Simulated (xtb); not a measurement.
# SnHSClF2 (SMILES [F][Sn]([F])([SH])[Cl]): GFN1-xTB

Wanted: a geometry optimisation of SnHSClF2. 

The results are computed with xtb 6.7.1.

5 further runs of the same task are left out: 5 set aside as unsound or not needed.

## (1) The molecule

SnHSClF2: 6 atoms, total charge 0, spin state singlet. SMILES: `[F][Sn]([F])([SH])[Cl]`. All atoms were displaced at random from a relaxed shape. The run starts from this shape.

Bond lengths: F1–Sn2 2.026 Å, Sn2–F3 2.068 Å, Sn2–S4 2.450 Å, Sn2–Cl5 2.309 Å, S4–H6 1.294 Å. Angles: F1–Sn2–F3 101.1°, F1–Sn2–S4 105.8°, F1–Sn2–Cl5 108.1°, F3–Sn2–S4 104.8°, F3–Sn2–Cl5 110.7°, S4–Sn2–Cl5 124.0°, Sn2–S4–H6 88.6°.

## (2) A structure relaxation at GFN1-xTB

Contents of coord:

```
$coord
     -3.388222249670      0.950022014633     -1.764871919572  f
     -0.454441338450     -0.762315518674      0.002003109692  sn
     -0.901852895716      0.561380939843      3.650648516597  f
      3.361312549656      1.341667753962     -1.561253929643  s
     -1.101804816963     -5.075105172079     -0.161968426142  cl
      2.802426048298      3.265182181696     -0.159681857531  h
$end
```

On the command line:

```console
$ xtb coord --gfn1 -o vtight --chrg 0 > coord.out 2> xtb.err
```

The log of the run:

```text
* xtb version 6.7.1
[...]
[WARNING] Please study the warnings concerning your input carefully
-1- prog_main_parseArguments: The use of '--gfn1' is discouraged, please use '--gfn 1' next time
########################################################################
[...]
          :  # basis functions                  40          :
[...]
          :  # electrons                        32          :
[...]
          :  Hamiltonian                  GFN1-xTB          :
[...]
          :  net charge                          0          :
          :  unpaired electrons                  0          :
[...]
   *** convergence criteria satisfied after 11 iterations ***
[...]
   *** GEOMETRY OPTIMIZATION CONVERGED AFTER 11 ITERATIONS ***
[...]
   *** convergence criteria satisfied after 3 iterations ***
[...]
         ::                     SUMMARY                     ::
         :::::::::::::::::::::::::::::::::::::::::::::::::::::
         :: total energy             -21.340153091282 Eh    ::
         :: gradient norm              0.000026114100 Eh/a0 ::
         :: HOMO-LUMO gap              2.902854066341 eV    ::
         ::.................................................::
         :: SCC energy               -21.364281573622 Eh    ::
         :: -> electrostatic           0.046229945911 Eh    ::
         :: repulsion energy           0.026424125736 Eh    ::
         :: dispersion energy         -0.002295643395 Eh    ::
         :: halogen bond corr.         0.000000000000 Eh    ::
         :: add. restraining           0.000000000000 Eh    ::
         :: total charge              -0.000000000000 e     ::
         :::::::::::::::::::::::::::::::::::::::::::::::::::::
[...]
        16        2.0000           -0.4709596             -12.8155 (HOMO)
        17                         -0.3642817              -9.9126 (LUMO)
[...]
     #   Z sym  total        # sym  WBO       # sym  WBO       # sym  WBO
 ---------------------------------------------------------------------------
     1   9 f    1.142 --     2 sn   0.762     4 s    0.170     5 cl   0.133
     2  50 sn   2.923 --     5 cl   0.802     1 f    0.762     3 f    0.761
                             4 s    0.594
     3   9 f    1.134 --     2 sn   0.761     4 s    0.166     5 cl   0.128
     4  16 s    2.181 --     6 h    0.963     2 sn   0.594     5 cl   0.288
                             1 f    0.170     3 f    0.166
     5  17 cl   1.351 --     2 sn   0.802     4 s    0.288     1 f    0.133
                             3 f    0.128
     6   1 h    0.971 --     4 s    0.963
 ---------------------------------------------------------------------------
[...]
          | TOTAL ENERGY              -21.340153091282 Eh   |
          | GRADIENT NORM               0.000026114100 Eh/α |
          | HOMO-LUMO GAP               2.902854066341 eV   |
           -------------------------------------------------
[...]
```

Standard error:

```text
normal termination of xtb
```

Wall time 0.28 s (1 thread of Intel Xeon at 2.50GHz (Skylake/Cascade Lake), shared host).

Step by step:

```tsv
step	energy from the first frame kept (eV)
0	0.0000
1	-0.0328
2	-0.2237
3	-0.2230
4	-0.2342
5	-0.2352
6	-0.2356
7	-0.2356
8	-0.2356
9	-0.2356
10	-0.2356
```

After the run. Bond lengths: F1–Sn2 1.915 Å, Sn2–F3 1.915 Å, Sn2–S4 2.350 Å, Sn2–Cl5 2.289 Å, S4–H6 1.313 Å. Angles: F1–Sn2–F3 102.5°, F1–Sn2–S4 110.5°, F1–Sn2–Cl5 105.6°, F3–Sn2–S4 106.9°, F3–Sn2–Cl5 107.5°, S4–Sn2–Cl5 122.1°, Sn2–S4–H6 92.2°.

## (3) Outcome

At GFN1-xTB:

| quantity | value |
| --- | --- |
| total energy at the end | -21.34015 Eh |
| dipole moment | 4.26 D |
| HOMO energy | -12.82 eV |
| LUMO energy | -9.91 eV |
| HOMO–LUMO gap | 2.90 eV |
| dispersion energy | -6.03 kJ/mol |

At the final geometry: Bond lengths: F1–Sn2 1.915 Å, Sn2–F3 1.915 Å, Sn2–S4 2.350 Å, Sn2–Cl5 2.289 Å, S4–H6 1.313 Å. Angles: F1–Sn2–F3 102.5°, F1–Sn2–S4 110.5°, F1–Sn2–Cl5 105.6°, F3–Sn2–S4 106.9°, F3–Sn2–Cl5 107.5°, S4–Sn2–Cl5 122.1°, Sn2–S4–H6 92.2°. The optimisation took 11 steps and changed the energy by -0.236 eV.
